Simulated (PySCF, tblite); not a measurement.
# C₂H₁₃AlClPSi₂, an adsorbate on a surface model (P on Si): infrared bands, interaction energy, NMR shifts, core binding energies and electronic excitations, part 2 of 4

tblite 0.8.0 and PySCF 2.14.0. Atoms count from 0, parts from 1. Earlier steps stand in the parts before.

## (5) Shielding tensors: PBE0/pcSseg-1

Job settings and geometry (Å):

```
{"job": {"kind": "nmr", "xc": "PBE0", "basis": "pcSseg-1"}, "charge": 0, "multiplicity": 1, "parts": [{"atoms": "0-9", "charge": 0, "multiplicity": 1}, {"atoms": "10-19", "charge": 0, "multiplicity": 1}]}
Si    -0.577468     1.628144     0.283235
P     -0.978856    -0.530659    -0.428486
Si     0.600651    -1.910407     0.278877
H     -0.452706     2.665114    -0.722995
H      0.867652     1.492423     0.619548
H     -1.068898     1.990517     1.598619
H     -0.420862    -0.365467    -1.706731
H      0.567045    -3.147813    -0.495318
H      1.956881    -1.385745     0.177880
H      0.365955    -2.262876     1.674591
C     -4.474906    -1.087024     0.590245
Al    -3.396035    -0.238901    -0.847021
C     -3.781469    -0.356227    -2.794303
Cl    -3.013571     1.913015    -0.303217
H     -5.508176    -0.717881     0.557423
H     -4.526170    -2.176957     0.480775
H     -4.094398    -0.883923     1.597804
H     -3.770764    -1.389703    -3.160153
H     -3.087523     0.213346    -3.422320
H     -4.787507     0.037585    -2.991336
```

Method: GIAO PBE0/pcSseg-1 NMR shielding, non-relativistic, gas phase.

Standard output:

```text
coarse grid: 18352 points
cycle   1  E = -1706.1309888783  dE =  8.296e-02  |g| = 5.529e-01  |ddm| = 3.890e+00
cycle   2  E = -1706.1057229697  dE =  2.527e-02  |g| = 6.289e-01  |ddm| = 1.233e+00
cycle   3  E = -1706.2147444355  dE = -1.090e-01  |g| = 3.697e-02  |ddm| = 6.981e-01
cycle   4  E = -1706.2150762564  dE = -3.318e-04  |g| = 1.752e-02  |ddm| = 6.847e-02
cycle   5  E = -1706.2151479754  dE = -7.172e-05  |g| = 2.860e-03  |ddm| = 2.483e-02
cycle   6  E = -1706.2151497819  dE = -1.807e-06  |g| = 9.455e-04  |ddm| = 4.885e-03
final grid: 151672 points
cycle   7  E = -1706.2530049765  dE = -2.701e-05  |g| = 7.324e-03  |ddm| = 2.171e-02
cycle   8  E = -1706.2530000512  dE =  4.925e-06  |g| = 8.271e-03  |ddm| = 1.420e-02
cycle   9  E = -1706.2530176263  dE = -1.758e-05  |g| = 5.324e-04  |ddm| = 7.760e-03
cycle  10  E = -1706.2530176798  dE = -5.354e-08  |g| = 1.028e-04  |ddm| = 6.564e-04
cycle  11  E = -1706.2530176823  dE = -2.519e-09  |g| = 3.038e-05  |ddm| = 1.656e-04
cycle  12  E = -1706.2530176826  dE = -2.365e-10  |g| = 7.390e-06  |ddm| = 5.022e-05
converged SCF energy = -1706.2530176826

GIAO shielding tensors (ppm)
atom      isotropic    diamagn.    paramagn.     s11        s22        s33       span
  0 Si     479.939     878.518    -398.579    381.751    504.353    553.711    171.960
  1 P      569.857     975.093    -405.236    506.926    563.655    638.992    132.066
  2 Si     433.783     881.470    -447.687    396.829    431.799    472.720     75.891
  3 H       26.624      30.788      -4.164     21.285     26.212     32.376     11.091
  4 H       27.742      31.988      -4.246     22.691     26.637     33.898     11.208
  5 H       26.704      30.816      -4.112     21.572     26.419     32.121     10.549
  6 H       29.111      35.465      -6.353     23.966     27.567     35.801     11.835
  7 H       27.619      29.726      -2.107     23.487     25.533     33.837     10.351
  8 H       27.420      29.975      -2.555     23.153     25.412     33.693     10.540
  9 H       27.631      30.138      -2.507     23.585     25.703     33.605     10.020
 10 C      192.752     250.106     -57.354    190.037    192.696    195.522      5.485
 11 Al     399.137     796.472    -397.334    330.553    345.108    521.752    191.199
 12 C      191.091     249.807     -58.716    187.561    190.584    195.127      7.567
 13 Cl     740.478    1151.688    -411.210    597.401    698.710    925.323    327.922
 14 H       31.724      25.824       5.899     27.254     28.613     39.305     12.051
 15 H       32.061      28.719       3.342     27.755     29.005     39.421     11.666
 16 H       31.849      31.479       0.370     27.174     30.271     38.104     10.929
 17 H       31.965      28.522       3.443     27.701     28.983     39.210     11.509
 18 H       31.928      31.039       0.889     27.217     30.296     38.272     11.055
 19 H       31.630      25.532       6.098     27.165     28.550     39.175     12.010

== part 1 alone, relaxed ==
coarse grid: 9216 points
cycle   1  E = -924.0962238652  dE = -1.038e-01  |g| = 1.509e-01  |ddm| = 2.725e+00
cycle   2  E = -924.1000095866  dE = -3.786e-03  |g| = 9.691e-02  |ddm| = 3.526e-01
cycle   3  E = -924.1024731443  dE = -2.464e-03  |g| = 2.401e-02  |ddm| = 1.625e-01
cycle   4  E = -924.1026357685  dE = -1.626e-04  |g| = 4.469e-03  |ddm| = 4.035e-02
cycle   5  E = -924.1026419511  dE = -6.183e-06  |g| = 1.398e-03  |ddm| = 1.010e-02
final grid: 73384 points
cycle   6  E = -924.1185586225  dE = -8.831e-06  |g| = 1.743e-03  |ddm| = 1.203e-02
cycle   7  E = -924.1185588416  dE = -2.191e-07  |g| = 1.144e-03  |ddm| = 3.054e-03
cycle   8  E = -924.1185591201  dE = -2.785e-07  |g| = 1.464e-04  |ddm| = 1.472e-03
cycle   9  E = -924.1185591276  dE = -7.494e-09  |g| = 3.705e-05  |ddm| = 2.960e-04
cycle  10  E = -924.1185591281  dE = -4.948e-10  |g| = 8.194e-06  |ddm| = 7.495e-05
converged SCF energy = -924.1185591281

GIAO shielding tensors (ppm)
atom      isotropic    diamagn.    paramagn.     s11        s22        s33       span
  0 Si     436.490     879.828    -443.337    390.085    437.058    482.328     92.244
  1 P      658.126     969.274    -311.148    590.304    622.587    761.487    171.183
  2 Si     436.402     879.836    -443.435    390.271    437.040    481.893     91.622
  3 H       27.719      28.750      -1.031     23.876     25.387     33.896     10.020
  4 H       27.735      29.097      -1.362     23.729     25.686     33.791     10.063
  5 H       27.882      29.135      -1.253     24.315     25.523     33.807      9.493
  6 H       30.788      30.656       0.131     24.432     27.473     40.457     16.024
  7 H       27.713      28.743      -1.031     23.794     25.419     33.925     10.131
  8 H       27.727      29.109      -1.382     23.715     25.654     33.811     10.095
  9 H       27.886      29.159      -1.274     24.415     25.494     33.748      9.334

== part 2 alone, relaxed ==
coarse grid: 9144 points
cycle   1  E = -782.0453203734  dE = -2.402e-02  |g| = 5.054e-01  |ddm| = 2.654e+00
cycle   2  E = -782.0339819777  dE =  1.134e-02  |g| = 5.557e-01  |ddm| = 9.062e-01
cycle   3  E = -782.1143154540  dE = -8.033e-02  |g| = 2.110e-02  |ddm| = 4.710e-01
cycle   4  E = -782.1143890407  dE = -7.359e-05  |g| = 1.585e-02  |ddm| = 4.134e-02
cycle   5  E = -782.1144482283  dE = -5.919e-05  |g| = 1.424e-03  |ddm| = 1.682e-02
cycle   6  E = -782.1144486246  dE = -3.963e-07  |g| = 6.390e-04  |ddm| = 2.323e-03
final grid: 78288 points
cycle   7  E = -782.1352441796  dE = -1.529e-05  |g| = 6.522e-03  |ddm| = 1.280e-02
cycle   8  E = -782.1352410885  dE =  3.091e-06  |g| = 7.206e-03  |ddm| = 1.000e-02
cycle   9  E = -782.1352540966  dE = -1.301e-05  |g| = 4.789e-04  |ddm| = 5.354e-03
cycle  10  E = -782.1352541339  dE = -3.731e-08  |g| = 1.005e-04  |ddm| = 5.139e-04
cycle  11  E = -782.1352541364  dE = -2.486e-09  |g| = 2.444e-05  |ddm| = 1.359e-04
cycle  12  E = -782.1352541365  dE = -1.319e-10  |g| = 4.527e-06  |ddm| = 2.991e-05
converged SCF energy = -782.1352541365

GIAO shielding tensors (ppm)
atom      isotropic    diamagn.    paramagn.     s11        s22        s33       span
  0 C      190.963     252.461     -61.498    185.256    188.768    198.866     13.610
  1 Al     306.954     796.291    -489.337    195.828    317.169    407.866    212.039
  2 C      191.029     252.439     -61.410    185.335    188.863    198.891     13.556
  3 Cl     870.528    1149.410    -278.882    690.714    949.805    971.064    280.350
  4 H       31.482      29.419       2.063     27.007     29.023     38.416     11.409
  5 H       31.680      30.654       1.026     27.148     28.911     38.980     11.832
  6 H       31.544      29.578       1.966     27.303     28.873     38.456     11.153
  7 H       31.680      30.650       1.030     27.147     28.903     38.991     11.844
  8 H       31.536      29.556       1.980     27.264     28.881     38.463     11.199
  9 H       31.501      29.433       2.067     27.043     29.034     38.425     11.382
```

Wall time 60 s (1 thread of Arm Neoverse V2, shared host); peak memory 1.1 GiB.

No reference compound was run at this level, so shieldings alone are listed.

| atoms | environment | σ (ppm) |
| --- | --- | --- |
| C12 | carbon bonded to Al, 3 H | 191.1 |
| C10 | carbon bonded to Al, 3 H | 192.8 |
| H3 | hydrogen on a silicon bonded to P | 26.62 |
| H5 | hydrogen on a silicon bonded to P | 26.70 |
| H8 | hydrogen on a silicon bonded to P | 27.42 |
| H7 | hydrogen on a silicon bonded to P | 27.62 |
| H9 | hydrogen on a silicon bonded to P | 27.63 |
| H4 | hydrogen on a silicon bonded to P | 27.74 |
| H6 | hydrogen on a phosphorus bonded to Al, 2 Si | 29.11 |
| H19 | hydrogen on a carbon bonded to Al | 31.63 |
| H14 | hydrogen on a carbon bonded to Al | 31.72 |
| H16 | hydrogen on a carbon bonded to Al | 31.85 |
| H18 | hydrogen on a carbon bonded to Al | 31.93 |
| H17 | hydrogen on a carbon bonded to Al | 31.96 |
| H15 | hydrogen on a carbon bonded to Al | 32.06 |
| Si2 | silicon bonded to P, 3 H | 433.8 |
| Si0 | silicon bonded to P, 3 H | 479.9 |
| P1 | phosphorus bonded to Al, 2 Si, H | 569.9 |
| Al11 | aluminium bonded to 2 C, Cl, P | 399.1 |
| Cl13 | chlorine bonded to Al | 740 |

The run also stored atomic charges by several schemes (e):

| atoms | Mulliken | IAO | Hirshfeld | ESP fit |
| --- | --- | --- | --- | --- |
| Si0 | 0.38 | 0.47 | 0.23 | 0.51 |
| P1 | -0.67 | -0.11 | 0.05 | -0.23 |
| Si2 | 0.41 | 0.46 | 0.30 | 0.35 |
| C10 | -0.69 | -0.79 | -0.29 | -0.72 |
| Al11 | 1.05 | 0.83 | 0.40 | 0.84 |
| C12 | -0.69 | -0.79 | -0.28 | -0.81 |
| Cl13 | -0.46 | -0.36 | -0.14 | -0.38 |

Mayer bond orders: Si0–P1 0.79, P1–Si2 0.86, C10–Al11 0.91, Al11–C12 0.91, Al11–Cl13 0.59, P1–Al11 0.32.

Against the parts alone, each relaxed by itself:

| atom | σ alone (ppm) | σ in the cluster | shift on binding (ppm) |
| --- | --- | --- | --- |
| Cl13 | 870.53 | 740.48 | +130.05 |
| Al11 | 306.95 | 399.14 | -92.18 |
| P1 | 658.13 | 569.86 | +88.27 |
| Si0 | 436.49 | 479.94 | -43.45 |
| Si2 | 436.40 | 433.78 | +2.62 |
| H6 | 30.79 | 29.11 | +1.68 |
| H5 | 27.88 | 26.70 | +1.18 |
| H3 | 27.72 | 26.62 | +1.09 |
| H18 | 31.54 | 31.93 | -0.39 |

## (6) Core holes by ΔSCF: SCAN, X2C

Settings changed since step 5:

```diff
@@ -1,2 +1,2 @@
-{"job": {"kind": "nmr", "xc": "PBE0", "basis": "pcSseg-1"}, "charge": 0, "multiplicity": 1, "parts": [{"atoms": "0-9", "charge": 0, "multiplicity": 1}, {"atoms": "10-19", "charge": 0, "multiplicity": 1}]}
+{"job": {"kind": "xps", "holes": 4}, "charge": 0, "multiplicity": 1, "parts": [{"atoms": "0-9", "charge": 0, "multiplicity": 1}, {"atoms": "10-19", "charge": 0, "multiplicity": 1}]}
 Si    -0.577468     1.628144     0.283235
```

Level: delta-SCF UKS SCAN, pcX-2 on the ionised atom, pcseg-1 elsewhere, spin-free X2C.

Standard output:

```text
ground state, core basis on atom 0 (Si), 225 functions
  cycle   1  E = -1710.50392578  |g| = 6.60e-01
  cycle   2  E = -1710.40026115  |g| = 8.54e-01
  cycle   3  E = -1710.62591782  |g| = 7.31e-02
  cycle   4  E = -1710.62763250  |g| = 3.14e-02
  cycle   5  E = -1710.62795152  |g| = 8.07e-03
  cycle   6  E = -1710.62797626  |g| = 2.79e-03
  cycle   7  E = -1710.62797799  |g| = 1.01e-03
  cycle   8  E = -1710.62797823  |g| = 1.47e-04
  E(ground) = -1710.71227034 Eh
hole in Si 2p of atom 0
  cycle   1  E = -1706.34745584  |g| = 1.24e+00
  cycle   2  E = -1704.96611109  |g| = 1.56e+00
  cycle   3  E = -1706.34358626  |g| = 6.94e-01
  cycle   4  E = -1706.67891705  |g| = 1.08e-01
  cycle   5  E = -1706.68495405  |g| = 7.58e-02
  cycle   6  E = -1706.68849036  |g| = 2.24e-02
  cycle   7  E = -1706.68884062  |g| = 4.47e-03
  cycle   8  E = -1706.68885228  |g| = 1.94e-03
  cycle   9  E = -1706.68885564  |g| = 6.70e-04
  cycle  10  E = -1706.68885714  |g| = 2.21e-04
  E(ion) = -1706.78428653 Eh   <S^2> = 0.7530   hole on atom = 1.002   binding energy = 106.886 eV
  2p3/2 = 106.640 eV   2p1/2 = 107.265 eV
ground state, core basis on atom 1 (P), 225 functions
  cycle   1  E = -1710.64624156  |g| = 3.39e-01
  cycle   2  E = -1710.64605256  |g| = 4.27e-02
  cycle   3  E = -1710.64546894  |g| = 6.13e-02
  cycle   4  E = -1710.64668304  |g| = 3.85e-03
  cycle   5  E = -1710.64668922  |g| = 1.55e-03
  cycle   6  E = -1710.64668954  |g| = 2.47e-04
  E(ground) = -1710.74307786 Eh
hole in P 2p of atom 1
  cycle   1  E = -1705.18660592  |g| = 1.40e+00
  cycle   2  E = -1703.24108095  |g| = 1.95e+00
  cycle   3  E = -1705.28319805  |g| = 6.56e-01
  cycle   4  E = -1705.59318269  |g| = 1.33e-01
  cycle   5  E = -1705.59848732  |g| = 7.80e-02
  cycle   6  E = -1705.60175226  |g| = 2.44e-02
  cycle   7  E = -1705.60212689  |g| = 7.73e-03
  cycle   8  E = -1705.60216168  |g| = 3.22e-03
  cycle   9  E = -1705.60216894  |g| = 8.82e-04
  cycle  10  E = -1705.60217200  |g| = 5.59e-04
  cycle  11  E = -1705.60217110  |g| = 1.78e-04
  E(ion) = -1705.70817700 Eh   <S^2> = 0.7540   hole on atom = 1.002   binding energy = 137.007 eV
  2p3/2 = 136.754 eV   2p1/2 = 137.643 eV
ground state, core basis on atom 11 (Al), 225 functions
  cycle   1  E = -1710.60591522  |g| = 2.44e-01
  cycle   2  E = -1710.60540574  |g| = 6.72e-02
  cycle   3  E = -1710.60493556  |g| = 6.97e-02
  cycle   4  E = -1710.60658043  |g| = 8.77e-03
  cycle   5  E = -1710.60659809  |g| = 7.46e-04
  cycle   6  E = -1710.60659896  |g| = 2.52e-04
  E(ground) = -1710.69575908 Eh
hole in Al 2p of atom 11
  cycle   1  E = -1707.36922363  |g| = 1.10e+00
  cycle   2  E = -1707.02638602  |g| = 1.18e+00
  cycle   3  E = -1707.58514577  |g| = 3.41e-01
  cycle   4  E = -1707.66635814  |g| = 9.10e-02
  cycle   5  E = -1707.67050963  |g| = 3.61e-02
  cycle   6  E = -1707.67133269  |g| = 1.34e-02
  cycle   7  E = -1707.67145957  |g| = 3.93e-03
  cycle   8  E = -1707.67146736  |g| = 7.63e-04
  cycle   9  E = -1707.67146832  |g| = 3.66e-04
  E(ion) = -1707.76631097 Eh   <S^2> = 0.7520   hole on atom = 1.004   binding energy = 79.714 eV
  2p3/2 = 79.762 eV   2p1/2 = 80.258 eV
ground state, core basis on atom 13 (Cl), 225 functions
  cycle   1  E = -1710.72064422  |g| = 4.84e-01
  cycle   2  E = -1710.72073436  |g| = 4.24e-02
  cycle   3  E = -1710.72057172  |g| = 3.88e-02
  cycle   4  E = -1710.72095624  |g| = 8.78e-03
  cycle   5  E = -1710.72098269  |g| = 1.47e-03
  cycle   6  E = -1710.72098770  |g| = 2.09e-04
  E(ground) = -1710.82855144 Eh
hole in Cl 2p of atom 13
  cycle   1  E = -1702.68189723  |g| = 1.71e+00
  cycle   2  E = -1702.68144954  |g| = 1.26e+00
  cycle   3  E = -1703.11893616  |g| = 2.53e-01
  cycle   4  E = -1703.15111723  |g| = 1.39e-01
  cycle   5  E = -1703.16443163  |g| = 2.96e-02
  cycle   6  E = -1703.16492512  |g| = 5.35e-03
  cycle   7  E = -1703.16494164  |g| = 1.92e-03
  cycle   8  E = -1703.16494208  |g| = 4.23e-04
  E(ion) = -1703.28212395 Eh   <S^2> = 0.7517   hole on atom = 1.001   binding energy = 205.349 eV
  2p3/2 = 204.812 eV   2p1/2 = 206.465 eV

== part 1 alone, relaxed ==
ground state, core basis on atom 0 (Si), 131 functions
  cycle   1  E = -926.44567326  |g| = 1.97e-01
  cycle   2  E = -926.44734794  |g| = 1.78e-01
  cycle   3  E = -926.45800735  |g| = 4.69e-02
  cycle   4  E = -926.45888834  |g| = 8.92e-03
  cycle   5  E = -926.45892313  |g| = 1.88e-03
  cycle   6  E = -926.45892574  |g| = 5.99e-04
  cycle   7  E = -926.45892468  |g| = 1.62e-04
  E(ground) = -926.49956429 Eh
hole in Si 2p of atom 0
  cycle   1  E = -922.18597623  |g| = 1.24e+00
  cycle   2  E = -921.92386120  |g| = 1.16e+00
  cycle   3  E = -922.43575349  |g| = 3.14e-01
  cycle   4  E = -922.50952390  |g| = 1.04e-01
  cycle   5  E = -922.51742839  |g| = 3.08e-02
  cycle   6  E = -922.51811982  |g| = 9.75e-03
  cycle   7  E = -922.51818623  |g| = 2.52e-03
  cycle   8  E = -922.51819369  |g| = 4.44e-04
  E(ion) = -922.57015498 Eh   <S^2> = 0.7527   hole on atom = 1.002   binding energy = 106.925 eV
  2p3/2 = 106.709 eV   2p1/2 = 107.332 eV
ground state, core basis on atom 1 (P), 131 functions
  cycle   1  E = -926.47861479  |g| = 3.40e-01
  cycle   2  E = -926.47842408  |g| = 4.44e-02
  cycle   3  E = -926.47792331  |g| = 6.04e-02
  cycle   4  E = -926.47913101  |g| = 3.56e-03
  cycle   5  E = -926.47913561  |g| = 9.45e-04
  cycle   6  E = -926.47913786  |g| = 1.74e-04
  E(ground) = -926.53162282 Eh
hole in P 2p of atom 1
  cycle   1  E = -921.05643308  |g| = 1.39e+00
  cycle   2  E = -920.86448846  |g| = 1.24e+00
  cycle   3  E = -921.40544240  |g| = 2.67e-01
  cycle   4  E = -921.45387343  |g| = 8.59e-02
  cycle   5  E = -921.45876231  |g| = 1.70e-02
  cycle   6  E = -921.45888242  |g| = 1.03e-02
  cycle   7  E = -921.45894660  |g| = 1.30e-03
  cycle   8  E = -921.45895022  |g| = 7.67e-04
  cycle   9  E = -921.45894980  |g| = 3.25e-04
  E(ion) = -921.52191666 Eh   <S^2> = 0.7536   hole on atom = 1.002   binding energy = 136.321 eV
  2p3/2 = 136.082 eV   2p1/2 = 136.972 eV

== part 2 alone, relaxed ==
ground state, core basis on atom 1 (Al), 136 functions
  cycle   1  E = -784.15422951  |g| = 6.32e-01
  cycle   2  E = -784.08241609  |g| = 7.84e-01
  cycle   3  E = -784.26479309  |g| = 3.99e-02
  cycle   4  E = -784.26510047  |g| = 2.09e-02
  cycle   5  E = -784.26523167  |g| = 5.22e-03
  cycle   6  E = -784.26523718  |g| = 2.15e-03
  cycle   7  E = -784.26523839  |g| = 2.48e-04
  E(ground) = -784.26781255 Eh
hole in Al 2p of atom 1
  cycle   1  E = -780.99770680  |g| = 1.07e+00
  cycle   2  E = -780.74122680  |g| = 1.11e+00
  cycle   3  E = -781.17962904  |g| = 3.63e-01
  cycle   4  E = -781.27186940  |g| = 8.27e-02
  cycle   5  E = -781.27491291  |g| = 3.72e-02
  cycle   6  E = -781.27575955  |g| = 1.41e-02
  cycle   7  E = -781.27588326  |g| = 3.29e-03
  cycle   8  E = -781.27588932  |g| = 4.53e-04
  E(ion) = -781.28462625 Eh   <S^2> = 0.7523   hole on atom = 1.004   binding energy = 81.177 eV
  2p3/2 = 80.723 eV   2p1/2 = 81.288 eV
ground state, core basis on atom 3 (Cl), 136 functions
  cycle   1  E = -784.37753299  |g| = 4.85e-01
  cycle   2  E = -784.37767309  |g| = 4.11e-02
  cycle   3  E = -784.37763034  |g| = 3.18e-02
  cycle   4  E = -784.37787516  |g| = 9.24e-03
  cycle   5  E = -784.37789479  |g| = 1.81e-03
  cycle   6  E = -784.37789294  |g| = 2.48e-04
  E(ground) = -784.39903417 Eh
hole in Cl 2p of atom 3
  cycle   1  E = -776.33846013  |g| = 1.70e+00
  cycle   2  E = -776.47796863  |g| = 1.15e+00
  cycle   3  E = -776.78469596  |g| = 1.74e-01
  cycle   4  E = -776.79262324  |g| = 1.20e-01
  cycle   5  E = -776.80109431  |g| = 1.85e-02
  cycle   6  E = -776.80125271  |g| = 5.53e-03
  cycle   7  E = -776.80126595  |g| = 1.89e-03
  cycle   8  E = -776.80126712  |g| = 3.05e-04
  E(ion) = -776.83270070 Eh   <S^2> = 0.7518   hole on atom = 1.001   binding energy = 205.890 eV
  2p3/2 = 205.315 eV   2p1/2 = 206.968 eV
```

It took 1.8 min on 1 thread of Arm Neoverse V2, shared host; peak memory 0.51 GiB.

Binding energies by hole, beside the orbital energy of the ground state; the difference holds orbital relaxation and, for a density functional, its self-interaction error:

| hole | stands for | environment | ΔSCF (eV; 2p as the shell's mean) | −ε (eV) | ⟨S²⟩ |
| --- | --- | --- | --- | --- | --- |
| Si2p on Si0 | Si0 | silicon bonded to P, 3 H | 106.85 | 96.5 | 0.753 |
| P2p on P1 | P1 | phosphorus bonded to Al, 2 Si, H | 137.05 | 126.7 | 0.754 |
| Al2p on Al11 | Al11 | aluminium bonded to 2 C, Cl, P | 79.93 | 70.6 | 0.752 |
| Cl2p on Cl13 | Cl13 | chlorine bonded to Al | 205.36 | 192.8 | 0.752 |

With the spin-orbit splitting: Si0 2p3/2 106.64, 2p1/2 107.26 eV; P1 2p3/2 136.75, 2p1/2 137.64 eV; Al11 2p3/2 79.76, 2p1/2 80.26 eV; Cl13 2p3/2 204.81, 2p1/2 206.46 eV. The table gives each 2p level as the mean over the whole 2p shell (two parts 2p3/2, one part 2p1/2), which differs a little from the single hole in the log.

Against the parts alone, each relaxed by itself:

| hole | alone (eV) | in the cluster | change (eV) |
| --- | --- | --- | --- |
| Si2p on Si0 | 106.92 | 106.85 | -0.07 |
| P2p on P1 | 136.38 | 137.05 | +0.67 |
| Al2p on Al11 | 80.91 | 79.93 | -0.98 |
| Cl2p on Cl13 | 205.87 | 205.36 | -0.50 |

[end of part 2 of 4]
